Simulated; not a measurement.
## CH6BNS, SMILES BNCS: vertical energies of changing the electron count, step by step

With the program's Python interface.

At the Python prompt:
```pycon
>>> import dft as az
>>> def single_point(molecule, charge=0, unpaired=0):
...     calc = molecule.calculation().basis(gaussian="def2-SVPD").functional("cam_b3lyp")
...     if charge:
...         calc = calc.charge(charge)
...     if unpaired:
...         calc = calc.spin("collinear", total=unpaired)
...     report = calc.run().report
...     if report["published_state_doubts"]:
...         print("  doubts:", report["published_state_doubts"])
...     return report["free_energy_ev"]
...
>>> mol = (
...     az.Crystal.molecule()
...     .atom("B", (-1.2459, 0.9113, -0.045))
...     .atom("N", (-0.0207, 0.5316, 0.6714))
...     .atom("C", (0.2961, -0.8603, 0.3675))
...     .atom("S", (1.0712, -1.0543, -1.3127))
...     .atom("H", (-1.3354, 0.9537, -1.2557))
...     .atom("H", (-2.2331, 1.3314, 0.5619))
...     .atom("H", (0.7864, 1.1593, 0.3564))
...     .atom("H", (-0.513, -1.512, 0.5116))
...     .atom("H", (1.1084, -1.1774, 1.1451))
...     .atom("H", (2.169, -0.3345, -0.9976))
... )
>>> # delta-SCF style differences, no relaxation
>>> parent = single_point(mol, 0, 0)
>>> cation = single_point(mol, 1, 1)
>>> print(f"E(N)   = {parent:.5f} eV")
E(N)   = -14128.28382 eV
>>> print(f"E(N-1) = {cation:.5f} eV  (1 unpaired)")
E(N-1) = -14119.29240 eV  (1 unpaired)
>>> print(f"vertical ionisation energy {cation - parent:.3f} eV")
vertical ionisation energy 8.991 eV
>>> anion = single_point(mol, -1, 1)
>>> print(f"E(N+1) = {anion:.5f} eV  (1 unpaired)")
E(N+1) = -14128.15675 eV  (1 unpaired)
>>> print(f"vertical electron affinity {parent - anion:.3f} eV" + ("" if anion < parent else " (unbound in this basis)"))
vertical electron affinity -0.127 eV (unbound in this basis)
>>> print(f"fundamental gap IP - EA = {cation + anion - 2 * parent:.3f} eV")
fundamental gap IP - EA = 9.119 eV
```

At this unrelaxed geometry removing an electron costs 8.99 eV and an added one is unbound in this basis (by 0.13 eV).

Notes:
- Total energies depend on the basis set; only differences at equal settings carry meaning.
- The geometry is a force-field or estimated start, not a minimum of this method, and the basis set is short of its limit. All parts are taken at fixed geometry, without zero-point energy. At an unrelaxed start these energies can be a whole eV from those at the minimum, and a small affinity can change sign.
- A negative electron affinity means that the anion is unbound here; its size hangs on the basis and tends to about zero as the basis grows, and so does its part in any gap built on it.

Timing: 4 timed runs behind this (inputs of 10 atoms) took 5.2 to 47 s of wall time each, on one thread of Arm Neoverse V2. The hosts were shared, and the program was a development build.
